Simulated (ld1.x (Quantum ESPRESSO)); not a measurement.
# An ultrasoft potential for gadolinium, from input to tests

Aim: build the potential from the settings below, then test how well it stands in for the atom: other configurations, scattering, ghost states and the plane-wave cutoff that it needs.

Method: ld1.x (Quantum ESPRESSO) 7.5, PBEsol, scalar-relativistic.

## Step 1: Settings

Typed settings, in words:

```json
{
  "element": "gadolinium (Gd, Z = 64)",
  "type": "ultrasoft",
  "frozen core": "[Kr]",
  "valence charge": "28",
  "reference configuration": "4d10 4f8 5s2 5p6 5d0 6s2 6p0",
  "partial waves": "5s (bound): rcut 2.10, rcutus 2.50 bohr; 6s (bound): rcut 2.10, rcutus 2.50 bohr; 5p (bound): rcut 2.60, rcutus 2.85 bohr; 6p (bound, empty): rcut 2.60, rcutus 2.85 bohr; 4d (bound): rcut 0.90, rcutus 1.15 bohr; 5d (bound, empty): rcut 0.90, rcutus 1.15 bohr; 4f (bound): rcut 0.95, rcutus 1.25 bohr; 4f channel at 3.7 Ry: rcut 0.95, rcutus 1.25 bohr",
  "local potential": "all-electron potential smoothed inside 1.45 bohr (lloc = -1)",
  "core correction": "not asked for",
  "augmentation charge": "PSQ, inside the norm-conserving radii"
}
```

The outer shells as boxes (Hund's rule for the drawing; the calculation is spin-unpolarised):

```
[Kr] core
4d [↑↓][↑↓][↑↓][↑↓][↑↓]
4f [↑↓][↑ ][↑ ][↑ ][↑ ][↑ ][↑ ]
5s [↑↓]
5p [↑↓][↑↓][↑↓]
5d [  ][  ][  ][  ][  ]
6s [↑↓]
6p [  ][  ][  ]
```

The nodes and maxima of the atom's own shells, from an earlier all-electron run, set the scale for the radii.

All-electron outer shells of the reference configuration (PBEsol, scalar-relativistic, ld1.x):

| shell | level (eV) | outermost node (bohr) | outermost maximum (bohr) |
| --- | --- | --- | --- |
| 4s | -361.74 | 0.29 | 0.52 |
| 4p | -268.98 | 0.29 | 0.54 |
| 4d | -140.74 | 0.27 | 0.56 |
| 5s | -46.10 | 0.66 | 1.21 |
| 5p | -24.33 | 0.70 | 1.37 |
| 6s | -3.68 | 1.63 | 3.55 |
| 4f | -2.94 | – | 0.57 |
| 5d | -1.45 | 0.80 | 2.12 |
| 6p | -1.17 | 1.99 | 4.85 |

## Step 2: Generation

Contents of Gd.in:

```
 &input
   title='Gd', zed=64., rel=1, dft='PBESOL', iswitch=3,
   config='[Xe] 4f8 5d0 6s2 6p0',
   nld=4, rlderiv=3.10, eminld=-12.0, emaxld=5.0, deld=0.04
 /
 &inputp
   pseudotype=3, tm=.true., lloc=-1, rcloc=1.45,
   nlcc=.false.,
   which_augfun='PSQ', rmatch_augfun_nc=.true.,
   file_pseudopw='Gd.UPF', file_wfcaegen='ae.wfc', file_wfcncgen='nc.wfc', file_beta='beta', file_chi='chi', file_wfcusgen='us.wfc'
 /
8
5S  1  0   2.00   0.00  2.10  2.50  0.0
6S  2  0   2.00   0.00  2.10  2.50  0.0
5P  2  1   6.00   0.00  2.60  2.85  0.0
6P  3  1   0.00   0.00  2.60  2.85  0.0
4D  3  2  10.00   0.00  0.90  1.15  0.0
5D  4  2   0.00   0.00  0.90  1.15  0.0
4F  4  3   8.00   0.00  0.95  1.25  0.0
4F  4  3   0.00   3.70  0.95  1.25  0.0
 &test
   configts(1)='4d10 4f8 5s2 5p6 5d0 6s2 6p0'
 /
```

The run is started by

```
$ ld1.x < Gd.in > Gd.out
```

Output in Gd.out (without the banner and most projector matrices):

```text
     Program LD1 v.7.5
     --------------------------- All-electron run ----------------------------

     Gd
     scalar relativistic calculation

     atomic number is 64.00
     dft =PBESOL   lsd =0 sic =0 latt =0  beta=0.20 tr2=1.0E-14
     Exchange-correlation= PBESOL
                           (   1   4  10   8   0   0   0)
     mesh =1263 r(mesh) = 101.10069 a.u. xmin = -7.00 dx = 0.01250
     1 Ry =  13.60569312 eV, c = 137.03599908

     n l     nl                  e(Ry)          e(Ha)          e(eV)
     1 0     1S 1( 2.00)     -3680.6434     -1840.3217    -50077.7041
     2 0     2S 1( 2.00)      -607.3214      -303.6607     -8263.0284
     2 1     2P 1( 6.00)      -540.4482      -270.2241     -7353.1726
     3 0     3S 1( 2.00)      -134.1715       -67.0858     -1825.4969
     3 1     3P 1( 6.00)      -113.4581       -56.7291     -1543.6766
     4 0     4S 1( 2.00)       -26.5873       -13.2937      -361.7392
     4 1     4P 1( 6.00)       -19.7694        -9.8847      -268.9770
     3 2     3D 1(10.00)       -86.1120       -43.0560     -1171.6137
     5 0     5S 1( 2.00)        -3.3885        -1.6942       -46.1027
     5 1     5P 1( 6.00)        -1.7880        -0.8940       -24.3266
     4 2     4D 1(10.00)       -10.3445        -5.1723      -140.7447
     4 3     4F 1( 8.00)        -0.2162        -0.1081        -2.9415
     5 2     5D 1( 0.00)        -0.1064        -0.0532        -1.4474
     6 0     6S 1( 2.00)        -0.2706        -0.1353        -3.6815
     6 1     6P 1( 0.00)        -0.0857        -0.0429        -1.1667

     final scf error:  9.0E-15 reached in  41 iterations

     Etot =  -22534.834134 Ry,  -11267.417067 Ha, -306602.037802 eV

     Ekin =   24197.866860 Ry,   12098.933430 Ha,  329228.750729 eV
     Encl =  -55008.608275 Ry,  -27504.304137 Ha, -748430.243311 eV
     Eh   =    8765.933284 Ry,    4382.966642 Ha,  119266.598193 eV
     Exc  =    -490.026002 Ry,    -245.013001 Ha,   -6667.143412 eV

     normalization and overlap integrals

     s(1S/1S) =  1.000000  <r> =   0.0219  <r2> =    0.0007  r(max) =   0.0140
     s(2S/2S) =  1.000000  <r> =   0.0933  <r2> =    0.0103  r(max) =   0.0794
     s(2P/2P) =  1.000000  <r> =   0.0824  <r2> =    0.0083  r(max) =   0.0642
     s(3S/3S) =  1.000000  <r> =   0.2445  <r2> =    0.0683  r(max) =   0.2239
     s(3P/3P) =  1.000000  <r> =   0.2430  <r2> =    0.0685  r(max) =   0.2212
     s(4S/4S) =  1.000000  <r> =   0.5536  <r2> =    0.3460  r(max) =   0.5174
     s(4P/4P) =  1.000000  <r> =   0.5864  <r2> =    0.3912  r(max) =   0.5372
     s(3D/3D) =  1.000000  <r> =   0.2212  <r2> =    0.0575  r(max) =   0.1811
     s(5S/5S) =  1.000000  <r> =   1.3527  <r2> =    2.0614  r(max) =   1.2106
     s(5P/5P) =  1.000000  <r> =   1.6010  <r2> =    2.9224  r(max) =   1.3718
     s(4D/4D) =  1.000000  <r> =   0.6387  <r2> =    0.4737  r(max) =   0.5577
     s(4F/4F) =  1.000001  <r> =   0.9416  <r2> =    1.2476  r(max) =   0.5718
     s(5D/5D) =  1.000000  <r> =   3.3835  <r2> =   14.6025  r(max) =   2.1247
     s(6S/6S) =  1.000000  <r> =   4.1947  <r2> =   20.0152  r(max) =   3.5471
     s(6P/6P) =  1.000000  <r> =   5.9331  <r2> =   40.6633  r(max) =   4.8482

     ------------------------ End of All-electron run ------------------------

     --------------------- Generating US pseudopotential ---------------------

      Generating local potential from pseudized AE potential:
      Matching radius rcloc =   1.4500

      Local pseudo, rcloc= 1.442 Estimated cut-off energy=    11.97 Ry
      Wfc-us  5S rcutus= 2.500  Estimated cut-off energy=     9.13 Ry
      Wfc-us  6S rcutus= 2.500  Estimated cut-off energy=    18.59 Ry
      Wfc-us  5P rcutus= 2.832  Estimated cut-off energy=    10.82 Ry
      Wfc-us  6P rcutus= 2.832  Estimated cut-off energy=    20.27 Ry
      Wfc-us  4D rcutus= 1.152  Estimated cut-off energy=    93.31 Ry
      Wfc-us  5D rcutus= 1.152  Estimated cut-off energy=    75.06 Ry
      Wfc-us  4F rcutus= 1.241  Estimated cut-off energy=   102.45 Ry
      Wfc-us  4F rcutus= 1.241  Estimated cut-off energy=   174.66 Ry

     Q pseudized with Bessel functions
     Expected ecutrho=     985.8663 due to l1=  1   l2=  2

     ------------------- End of pseudopotential generation -------------------

     [... the all-electron block is printed once more ...]


     Computing logarithmic derivative in   3.11082
     Computing logarithmic derivative in   3.11082
     Computing the partial wave expansion
     R is outside the sphere for l=    0 j= 0.00
     R is outside the sphere for l=    0 j= 0.00
     R is outside the sphere for l=    1 j= 0.00
     R is outside the sphere for l=    1 j= 0.00
     R is outside the sphere for l=    2 j= 0.00
     R is outside the sphere for l=    2 j= 0.00
     R is outside the sphere for l=    3 j= 0.00
     R is outside the sphere for l=    3 j= 0.00

     ---------------------- Testing the pseudopotential ----------------------

     Gd
     scalar relativistic calculation

     atomic number is 64.00   valence charge is 28.00
     dft =PBESOL   lsd =0 sic =0 latt =0  beta=0.20 tr2=1.0E-14
     mesh =1263 r(mesh) = 101.10069 xmin = -7.00 dx = 0.01250

     n l     nl             e AE (Ry)        e PS (Ry)    De AE-PS (Ry)
     3 2     4D   1(10.00)      -10.34455      -10.34488        0.00033
     4 3     4F   1( 8.00)       -0.21620       -0.21652        0.00032
     1 0     5S   1( 2.00)       -3.38848       -3.38879        0.00031
     2 1     5P   1( 6.00)       -1.78797       -1.78824        0.00027
     4 2     5D   1( 0.00)       -0.10638       -0.10643        0.00005
     2 0     6S   1( 2.00)       -0.27058       -0.27059        0.00001
     3 1     6P   1( 0.00)       -0.08575       -0.08575        0.00000

     eps = 1.3E-15  iter = 29

     Etot =  -22534.834134 Ry,  -11267.417067 Ha, -306602.037802 eV
     Etotps =  -790.799857 Ry,    -395.399928 Ha,  -10759.380171 eV

     Ekin =     166.710845 Ry,      83.355422 Ha,    2268.216595 eV
     Encl =   -1661.131095 Ry,    -830.565548 Ha,  -22600.839918 eV
     Ehrt =     685.163962 Ry,     342.581981 Ha,    9322.130608 eV
     Ecxc =     -56.017766 Ry,     -28.008883 Ha,    -762.160536 eV
     Epseu=      74.474198 Ry,      37.237099 Ha,    1013.273079 eV

     ---------------------- End of pseudopotential test ----------------------
```

Wall time 2.9 s (1 thread of Neoverse-V2, shared host). (Generation and the later configuration tests together.)

All-electron and pseudo partial waves u(r) = r·R(r), from the program's wave files:

```
r (bohr)   4f AE   4f PS
   0.143  0.1825  0.0033
   0.285  0.6555  0.0451
   0.428  0.9636  0.1811
   0.570  1.0459  0.4083
   0.713  1.0011  0.6451
   0.855  0.9065  0.7819
   0.998  0.7997  0.7817
   1.140  0.6985  0.6987
   1.283  0.6068  0.6068
   1.425  0.5272  0.5272
   1.568  0.4579  0.4579
   1.710  0.3989  0.3989
   1.853  0.3480  0.3480
   1.995  0.3047  0.3047
   2.138  0.2675  0.2675
   2.280  0.2357  0.2357
   2.423  0.2082  0.2082
   2.565  0.1847  0.1847
   2.708  0.1643  0.1643
   2.850  0.1467  0.1467
   2.992  0.1315  0.1315
   3.135  0.1181  0.1181
   3.278  0.1065  0.1065
   3.420  0.0963  0.0963
   3.563  0.0872  0.0872
   3.705  0.0792  0.0792
```

## Step 3: Configuration tests

Contents of Gd.test.in:

```
 &input
   title='Gd', zed=64., rel=1, dft='PBESOL', iswitch=2,
   config='[Xe] 4f8 5d0 6s2 6p0'
 /
 &test
   file_pseudo='Gd.UPF', nconf=8,
   configts(1)='4d10 4f8 5s2 5p6 5d0 6s2 6p0',
   configts(2)='4d10 4f7 5s2 5p6 5d1 6s2 6p0',
   configts(3)='4d10 4f7 5s2 5p6 5d1 6s1 6p0',
   configts(4)='4d10 4f7 5s2 5p6 5d1 6s0 6p0',
   configts(5)='4d10 4f7 5s2 5p6 5d2 6s0 6p0',
   configts(6)='4d10 4f6 5s2 5p6 5d2 6s1 6p0',
   configts(7)='4d10 4f8 5s2 5p6 5d1 6s0 6p0',
   configts(8)='4d10 4f7 5s2 5p6 5d1 6s1.5 6p0'
 /
```

The run is started by

```
$ ld1.x < Gd.test.in > Gd.test.out
```

Gd.test.out, the pseudopotential blocks, each with the warnings that came before it, cut to the lines that bear on the results:

```text
     ---------------------- Testing the pseudopotential ----------------------

     Gd
     scalar relativistic calculation

     atomic number is 64.00   valence charge is 28.00
     dft =PBESOL   lsd =0 sic =0 latt =0  beta=0.20 tr2=1.0E-14
     mesh =1263 r(mesh) = 101.10069 xmin = -7.00 dx = 0.01250

     n l     nl             e AE (Ry)        e PS (Ry)    De AE-PS (Ry)
     3 2     4D   1(10.00)      -10.34455      -10.34488        0.00033
     4 3     4F   1( 8.00)       -0.21620       -0.21652        0.00033
     1 0     5S   1( 2.00)       -3.38848       -3.38879        0.00031
     2 1     5P   1( 6.00)       -1.78797       -1.78824        0.00027
     4 2     5D   1( 0.00)       -0.10638       -0.10643        0.00005
     2 0     6S   1( 2.00)       -0.27058       -0.27059        0.00001
     3 1     6P   1( 0.00)       -0.08575       -0.08575        0.00000

     eps = 9.8E-15  iter = 27

     Etot =  -22534.834134 Ry,  -11267.417067 Ha, -306602.037802 eV
     Etotps =  -790.799860 Ry,    -395.399930 Ha,  -10759.380212 eV

     Ekin =     166.710794 Ry,      83.355397 Ha,    2268.215902 eV
     Encl =   -1661.131060 Ry,    -830.565530 Ha,  -22600.839445 eV
     Ehrt =     685.163935 Ry,     342.581967 Ha,    9322.130236 eV
     Ecxc =     -56.017765 Ry,     -28.008882 Ha,    -762.160519 eV
     Epseu=      74.474237 Ry,      37.237118 Ha,    1013.273614 eV

     ---------------------- End of pseudopotential test ----------------------

     BEWARE! Errors in PS-KS equations
     Warning: n=1, l=0 expected 0 nodes, found 1
     Warning: n=2, l=0 expected 1 nodes, found 2
     Warning: n=2, l=1 expected 0 nodes, found 1
     ---------------------- Testing the pseudopotential ----------------------

     Gd
     [...]
     n l     nl             e AE (Ry)        e PS (Ry)    De AE-PS (Ry)
     3 2     4D   1(10.00)      -10.84805       -2.56031       -8.28773  !
     4 3     4F   1( 7.00)       -0.64181       -0.02553       -0.61629  !
     1 0     5S   1( 2.00)       -3.65769       -0.70932       -2.94837  !
     2 1     5P   1( 6.00)       -2.00468       -0.00158       -2.00310  !
     4 2     5D   1( 1.00)       -0.18776       -0.00000       -0.18775  !
     2 0     6S   1( 2.00)       -0.30490       -0.08662       -0.21829  !
     3 1     6P   1( 0.00)       -0.09660       -0.09660        0.00000

     eps = 4.5E-15  iter = 62

     Etot =  -22534.555288 Ry,  -11267.277644 Ha, -306598.243910 eV
     Etotps =   -27.383142 Ry,     -13.691571 Ha,    -372.566633 eV
     dEtot_ae =       0.278846 Ry
     dEtot_ps =     763.416717 Ry,   Delta E=    -763.137871 Ry

     [...]
     ---------------------- End of pseudopotential test ----------------------
```

7 tests gave no usable energy difference (4d10 4f7 5s2 5p6 5d1 6s2 6p0; 4d10 4f7 5s2 5p6 5d1 6s1 6p0; 4d10 4f7 5s2 5p6 5d1 6s0 6p0; 4d10 4f7 5s2 5p6 5d2 6s0 6p0; others); the test run stopped with "negative rho".

## Step 4: Logarithmic derivatives

Taken from the files of the generation run. The phase is arctan(r·u′/u) with u = r·R, unwrapped, with energies in Ry. A pole is an energy at which the radial function vanishes at the test radius. The pseudo phase is shifted by a multiple of π to meet the all-electron one at the reference energy. Levels narrower than the energy grid can be missing from the poles. Left out: s, p, where the overlap operator is not positive , so their phases aren't trusted. The last column is the largest difference on the grid between −1 and +1 Ry.

| channel | radius (bohr) | reference (Ry) | poles AE | poles PS | window around the reference with phases within 0.05 rad (Ry) | largest difference near zero (rad) |
| --- | --- | --- | --- | --- | --- | --- |
| d | 3.11 | -0.11 | 0.57 | 0.57 | the whole range | 0.000 |
| f | 3.11 | -0.22 | -0.18, 3.14 | -0.18, 3.14 | the whole range | 0.018 |

Phases (rad) along the scan:

| E (Ry) | f AE | f PS | d AE | d PS |
| --- | --- | --- | --- | --- |
| -12.00 | 1.480 | 1.480 | 1.478 | 1.478 |
| -11.52 | 1.478 | 1.478 | 1.476 | 1.476 |
| -11.04 | 1.477 | 1.477 | 1.474 | 1.474 |
| -10.56 | 1.475 | 1.475 | 1.471 | 1.471 |
| -10.08 | 1.472 | 1.472 | 1.469 | 1.469 |
| -9.60 | 1.470 | 1.470 | 1.466 | 1.466 |
| -9.12 | 1.468 | 1.468 | 1.464 | 1.464 |
| -8.64 | 1.465 | 1.465 | 1.461 | 1.461 |
| -8.16 | 1.462 | 1.462 | 1.458 | 1.458 |
| -7.68 | 1.459 | 1.459 | 1.454 | 1.454 |
| -7.20 | 1.456 | 1.456 | 1.450 | 1.450 |
| -6.72 | 1.452 | 1.452 | 1.446 | 1.446 |
| -6.24 | 1.448 | 1.448 | 1.441 | 1.441 |
| -5.76 | 1.444 | 1.444 | 1.435 | 1.435 |
| -5.28 | 1.438 | 1.438 | 1.429 | 1.429 |
| -4.80 | 1.433 | 1.433 | 1.422 | 1.422 |
| -4.32 | 1.426 | 1.426 | 1.414 | 1.414 |
| -3.84 | 1.419 | 1.419 | 1.404 | 1.404 |
| -3.36 | 1.410 | 1.410 | 1.391 | 1.391 |
| -2.88 | 1.399 | 1.399 | 1.376 | 1.376 |
| -2.40 | 1.386 | 1.386 | 1.355 | 1.355 |
| -1.92 | 1.370 | 1.370 | 1.326 | 1.326 |
| -1.44 | 1.348 | 1.348 | 1.279 | 1.279 |
| -0.96 | 1.315 | 1.315 | 1.186 | 1.186 |
| -0.48 | 1.244 | 1.244 | 0.878 | 0.878 |
| 0.00 | -1.847 | -1.847 | -0.950 | -0.951 |
| 0.48 | -1.994 | -1.994 | -1.532 | -1.532 |
| 0.96 | -2.279 | -2.279 | -1.687 | -1.687 |
| 1.44 | -3.299 | -3.299 | -1.808 | -1.808 |
| 1.92 | -4.278 | -4.278 | -2.000 | -1.998 |
| 2.40 | -4.550 | -4.550 | -2.587 | -2.580 |
| 2.88 | -4.668 | -4.668 | -3.939 | -3.931 |
| 3.36 | -4.745 | -4.745 | -4.395 | -4.392 |
| 3.84 | -4.814 | -4.814 | -4.545 | -4.543 |
| 4.32 | -4.901 | -4.901 | -4.621 | -4.620 |
| 4.80 | -5.067 | -5.067 | -4.670 | -4.669 |

## Step 5: Plane-wave convergence, by spherical Bessel functions

This step uses the generator's waves and projectors in a separate script. Basis: spherical Bessel functions vanishing at 20 bohr, q² up to the cutoff; potential fixed at the reference.

No cutoffs are read. The overlap operator is not positive in s, p (lowest eigenvalue -0.536), so the test is not defined there. The ghost test is not conclusive.

## Step 6: Summary of results

```
                                                quantity                        value
                                                 cutoffs               not determined
                                            bound ghosts               not determined
                                     configuration tests  no usable energy difference
largest phase difference near zero energy, channels read                    0.018 rad
         lowest eigenvalue of the overlap (Bessel basis)                   -0.536 (p)
               density cutoff estimated by the generator                       986 Ry
```

The overlap operator is not positive definite in s, p, so a plane-wave run would break down once the basis is large enough. The test run broke off, so later configurations gave nothing; no test gave an energy difference. No cutoffs are read. Ghosts could not be judged. Near zero energy the phases of the channels with partial waves that could be evaluated agree within 0.018 rad. These are tests on the free atom; a crystal test is still owed.
